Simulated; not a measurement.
Task: energies of removing a hydrogen of CH5ISi2, SMILES I[SiH]1C[SiH2]1, with the Python package of the program (0.2.0). Give the script and its output. Settings (for the species named): MP2, def2-TZVP basis, multiplicity 1.

```xyz
9

I    -1.0103   -0.3251   -2.8880
Si   -0.5373    0.7522   -0.7928
C     0.8490   -0.0417    0.0112
Si   -0.4730   -0.5461    1.0367
H    -0.4769    2.2297   -0.7204
H     1.5871    0.6363    0.5090
H     1.4094   -0.8337   -0.5140
H    -0.7624   -1.9978    0.9093
H    -0.4971    0.0799    2.4319
```

The script, `bde_ch5isi2.py`:
```python
"""X-H bond energies and deprotonation of CH5ISi2 without relaxation."""

import dft as az


def energy(molecule, charge=0, unpaired=0):
    calc = (
        molecule.calculation()
        .basis(gaussian="def2-TZVP")
        .correlation("mp2", electrons="all")
        .scf(lower_state_search="standard")
    )
    if charge:
        calc = calc.charge(charge)
    if unpaired:
        calc = calc.spin("collinear", total=unpaired)
    report = calc.run(threads=1, pin="off").report
    if report["published_state_doubts"]:
        print("  doubts:", report["published_state_doubts"])
    return report["free_energy_ev"]

def without(molecule, index):
    rest = az.Crystal.molecule()
    for i, site in enumerate(molecule.cartesian_sites):
        if i != index:
            rest = rest.atom(site.symbol, site.position_ang)
    return rest


def main() -> None:
    geometry_ang = [
        ("I", (-1.0103, -0.3251, -2.888)),
        ("Si", (-0.5373, 0.7522, -0.7928)),
        ("C", (0.849, -0.0417, 0.0112)),
        ("Si", (-0.473, -0.5461, 1.0367)),
        ("H", (-0.4769, 2.2297, -0.7204)),
        ("H", (1.5871, 0.6363, 0.509)),
        ("H", (1.4094, -0.8337, -0.514)),
        ("H", (-0.7624, -1.9978, 0.9093)),
        ("H", (-0.4971, 0.0799, 2.4319)),
    ]
    system = az.Crystal.molecule()
    for symbol, xyz in geometry_ang:
        system = system.atom(symbol, xyz)

    whole = energy(system, 0)
    hydrogen = energy(az.Crystal.molecule().atom("H", (0, 0, 0)), 0, 1)
    print(f"E(molecule) = {whole:.5f} eV, E(H) = {hydrogen:.5f} eV")
    for index in [4, 6, 8]:
        radical = energy(without(system, index), 0, 1)
        print(f"H{index}: homolysis {96.485332 * (radical + hydrogen - whole):.1f} kJ/mol")
        anion = energy(without(system, index), -1)
        print(f"H{index}: loss of a proton {96.485332 * (anion - whole):.1f} kJ/mol")


if __name__ == "__main__":
    main()
```

Running `python bde_ch5isi2.py` prints:
```text
E(molecule) = -24940.00651 eV, E(H) = -13.60052 eV
H4: homolysis 347.5 kJ/mol
H4: loss of a proton 1481.1 kJ/mol
H6: homolysis 444.0 kJ/mol
H6: loss of a proton 1561.7 kJ/mol
H8: homolysis 363.0 kJ/mol
H8: loss of a proton 1531.7 kJ/mol
```

What to keep in mind:
- These settings explore the input space; basis and method may be short of convergence.
- The geometry is a force-field or estimated start, not a minimum of this method, and the basis set is short of its limit. All parts are taken at fixed geometry, without zero-point energy.
- def2 sets replace the cores of elements past krypton by effective core potentials.
- The spin-orbit lowering of heavy atoms is left out.
- Anions want diffuse functions, which this basis lacks.
- It ran for 2.8 min on 1 thread of Arm Neoverse N1, with other jobs on the host, peak memory 0.58 GiB.

(Lines on the test bed's own set-up are left out of the output.)
